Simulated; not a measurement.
# SnGe: the cost of one run

Program: an electronic-structure code. Level of theory: DFT PBE, scalar-relativistic, plane waves, PAW. These are calculated values, not measurements.

2 further runs of the same task are left out: 1 that didn't finish, 1 set aside as unsound or not needed.

### 1 The structure to begin with

Symmetry: P2_13, No. 198, cubic system. Conventional cell: a = 5.807 Å, b = 5.807 Å, c = 5.807 Å, α = 90.00°, β = 90.00°, γ = 90.00°. Sn (site symmetry 3) has 6 Ge at 2.91 Å as nearest neighbours. Ge (site symmetry 3) has 6 Sn at 2.91 Å as nearest neighbours.

As a file:

```cif
data_structure
_symmetry_space_group_name_H-M 'P2_13'
_symmetry_Int_Tables_number 198
_cell_length_a 5.8067
_cell_length_b 5.8067
_cell_length_c 5.8067
_cell_angle_alpha 90.000
_cell_angle_beta 90.000
_cell_angle_gamma 90.000
_cell_volume 195.79
loop_
_atom_site_label
_atom_site_type_symbol
_atom_site_symmetry_multiplicity
_atom_site_Wyckoff_symbol
_atom_site_fract_x
_atom_site_fract_y
_atom_site_fract_z
_atom_site_occupancy
Sn1 Sn 4 a 0.76548 0.76548 0.76548 1
Ge1 Ge 4 a 0.23428 0.23428 0.23428 1
```

This is a trial structure built by rule; it need not be a known or stable form of this composition.

This cell was relaxed beforehand with the same method: volume 24.47 Å³/atom, gap on the mesh none (metal).

It is a trial structure (swap of Hf by Ge in HfSn), so another structure or a mixture of phases may lie lower.

### 2 Electric field gradients at the nuclei

Input file input.yaml:

```yaml
crystal:
  lattice:
    - [5.806687485, 0.0, 0.0]
    - [0.0, 5.806687485, 0.0]
    - [0.0, 0.0, 5.806687485]
  atoms:
    - { symbol: Sn, position: [0.7654782165, 0.7654782165, 0.7654782165] }
    - { symbol: Sn, position: [0.7345217835, 0.2345217835, 0.2654782165] }
    - { symbol: Sn, position: [0.2654782165, 0.7345217835, 0.2345217835] }
    - { symbol: Sn, position: [0.2345217835, 0.2654782165, 0.7345217835] }
    - { symbol: Ge, position: [0.2342822657, 0.2342822657, 0.2342822657] }
    - { symbol: Ge, position: [0.2657177343, 0.7657177343, 0.7342822657] }
    - { symbol: Ge, position: [0.7342822657, 0.2657177343, 0.7657177343] }
    - { symbol: Ge, position: [0.7657177343, 0.7342822657, 0.2657177343] }
basis:
  ecutwfc: 420
kpoints:
  mp_grid: { grid: [6, 6, 6] }
hamiltonian:
  xc: pbe
scf:
  occupations: { method: fermi_dirac, width: 0.15 }
output:
  forces: true
  stress: true
  eigenvalues: true
  efg: {}
checkpoint:
  read: start.run
  write: ck
  compress: false
  write_wavefunctions: false
  write_every: 100000
```

Command:

```console
$ dft run input.yaml --threads 2 --pin off --max-ram 7168MiB --backend cpu --events-out ev --progress --plain --runs-dir out
```

Q: Estimate wall time and peak memory on 2 threads of Intel Xeon at 2.50GHz (Skylake/Cascade Lake), shared host.

About 28 s, with a peak of 0.62 GiB.
